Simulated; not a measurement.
**NaAl3O: a trial structure relaxed**

Where does this trial cell of NaAl3O go when cell and atoms are let free?

Computed with an electronic-structure code (DFT PBE, scalar-relativistic, plane waves, PAW, unless a step's input says otherwise).

## (1) The system as given

The structure is cubic, space group Pm-3m (No. 221). The conventional cell has a = 4.313 Å, b = 4.313 Å, c = 4.313 Å, α = 90.00°, β = 90.00°, γ = 90.00°. Around Na (site symmetry m-3m) lie 6 Al at 2.16 Å. Around Al (site symmetry 4/mmm) lie 2 Na at 2.16 Å and 8 Al at 3.05 Å and 4 O at 3.05 Å. O (site symmetry m-3m) is surrounded by 12 Al at 3.05 Å.

Structure file:

```
CELL_PARAMETERS angstrom
4.31283 0.00000 0.00000
0.00000 4.31283 0.00000
0.00000 0.00000 4.31283
ATOMIC_POSITIONS crystal
Na 0.50000 0.50000 0.50000
Al 0.00000 0.50000 0.50000
Al 0.50000 0.00000 0.50000
Al 0.50000 0.50000 0.00000
O 0.00000 0.00000 0.00000
```

The cell is invented: random cell by space group and Wyckoff sites (Pm-3m, No. 221). The dimensions are guesses.

## (2) The guess as it stands, on a coarse mesh

Input file input.yaml:

```yaml
crystal:
  lattice:
    - [4.3128332, 0.0, 0.0]
    - [0.0, 4.3128332, 0.0]
    - [0.0, 0.0, 4.3128332]
  atoms:
    - { symbol: Na, position: [0.5, 0.5, 0.5] }
    - { symbol: Al, position: [0.0, 0.5, 0.5] }
    - { symbol: Al, position: [0.5, 0.0, 0.5] }
    - { symbol: Al, position: [0.5, 0.5, 0.0] }
    - { symbol: O, position: [0.0, 0.0, 0.0] }
basis:
  ecutwfc: 420
kpoints:
  mp_grid: { grid: [4, 4, 4] }
hamiltonian:
  xc: pbe
scf:
  occupations: { method: gaussian, width: 0.1 }
  lower_state_search: "off"
output:
  forces: true
  stress: true
  eigenvalues: true
```

Launch:

```console
> dft run input.yaml --threads 1 --pin off --max-ram 2560MiB --backend cpu --events-out ev --progress --plain --runs-dir out
```

The log of the run, shortened:

```text
Warning: RAYON_NUM_THREADS=1 ignored (pool sized by the plan → 1); use --threads N
[...]
Pseudopotentials: kind: paw
Pseudopotential: Na, paw, valence charge 9, recommended cutoff 420 eV (normal), Na.paw
Pseudopotential: Al, paw, valence charge 3, recommended cutoff 420 eV (normal), Al.paw
Pseudopotential: O, paw, valence charge 6, recommended cutoff 420 eV (normal), O.paw
Functional definition: PBE
[...]
Crystal: 5 atoms, lattice volume = 80.221 Å³
Basis set: ecut = 420 eV, 1551 PW (Γ), exchange–correlation on 60×60×60 points (8 copies of the dense FFT grid, shifted against one another)
Bands: 17, of which v1, the nominal top of the filled ones, is band 12 counted from 1 (11 counted from 0)
Symmetry: 48 space group operations
[...]
Fermi energy:    6.169961 eV
[...]
--- Forces (eV/Å), atoms counted from 1 ---
  atom   1  Na     0.00000000    -0.00000000     0.00000000
  atom   2  Al    -0.00000000     0.00000000     0.00000000
  atom   3  Al    -0.00000000     0.00000000    -0.00000000
  atom   4  Al     0.00000000    -0.00000000     0.00000000
  atom   5  O     -0.00000000     0.00000000    -0.00000000
[...]
--- Stress (GPa, compression-positive) ---
       27.716065       0.000000       0.000000
       -0.000000      27.716065       0.000000
        0.000000       0.000000      27.716065
  P = ⅓ Tr σ = 27.7161 GPa (277.161 kbar)
--- Band table (eV; the first three rows and the last of 10) ---
  k-point 0: bands = ["-47.9685", "-20.0160", "-20.0160", "-20.0160", "-10.1763", "-2.0343", "3.2843", "3.2843", "3.2843", "4.7056", "4.7056", "6.4221", "6.4221", "6.4221", "11.1858", "11.1858", "11.1858"]
[...]
```

Wall time 1.5 s (1 thread of Arm Neoverse V2, shared host); peak memory 0.29 GiB.

The probe gives pressure 27.7 GPa, largest force 0.00 eV/Å, gap on this mesh none (metal). A cheap, loose relaxation comes first.

## (3) Spin check on a coarse mesh

input.yaml: that of step 2 with these lines changed.

```diff
@@ -10,3 +10,3 @@
     - { symbol: Al, position: [0.5, 0.5, 0.0] }
-    - { symbol: O, position: [0.0, 0.0, 0.0] }
+    - { symbol: O, position: [0.0, 0.0, 0.0], spin: 1.0 }
 basis:
@@ -24 +24,4 @@
   eigenvalues: true
+  populations: true
+magnetization:
+  spin_polarized: true
```

Launch:

```console
> dft run input.yaml --threads 1 --pin off --max-ram 2560MiB --backend cpu --events-out ev --progress --plain --runs-dir out
```

The log of the run, shortened:

```text
[...]
SCF converged after 18 iterations
Magnetization: 0.6247 μB (12.3123 up, 11.6877 down)
Absolute magnetization: 0.6250 μB (∫|ρ↑−ρ↓|, with the PAW one-centre terms)
Spin contamination: 0.0004 ħ² per cell (⟨S²⟩ above its minimum at these occupations)
[...]
  k-point 0 ↑: bands = ["-47.9299", "-19.9818", "-19.9818", "-19.9818", "-10.2633", "-2.1257", "3.2026", "3.2026", "3.2026", "4.6399", "4.6399", "6.3205", "6.3205", "6.3205", "11.0661", "11.0661", "11.0661", "11.2334"]
[...]
--- Löwdin populations: 5 sites ---
  site symbol       q [e]    m [muB]
     0     Na      8.2871     0.0083
     1     Al      2.9610     0.1533
     2     Al      2.9610     0.1533
     3     Al      2.9610     0.1533
     4      O      6.6062     0.1382
  spilling = 0.009324 (of n_electrons = 24.000000)
```

It took 4.3 s on 1 thread of Arm Neoverse V2, shared host; peak memory 0.3 GiB.

Site by site:

```csv
atom,moment in the atom's sphere (μB),Löwdin electrons
Na1,0.03,8.29
Al2,0.03,2.96
Al3,0.03,2.96
Al4,0.03,2.96
O5,0.13,6.61
```

The Löwdin counts miss 0.22 of the 24 electrons, which the atomic orbitals do not span, so they are no charges.

The same cell is solved with trial moments on O. The largest site moment that stays is 0.13 μB and the cell's total 0.62 μB. The workflow keeps spin only above 0.25 μB on a site, so the next run goes without spin, although a moment survived, so a magnetic state may lie a little lower.

(Part 1 of 3 ends here.)
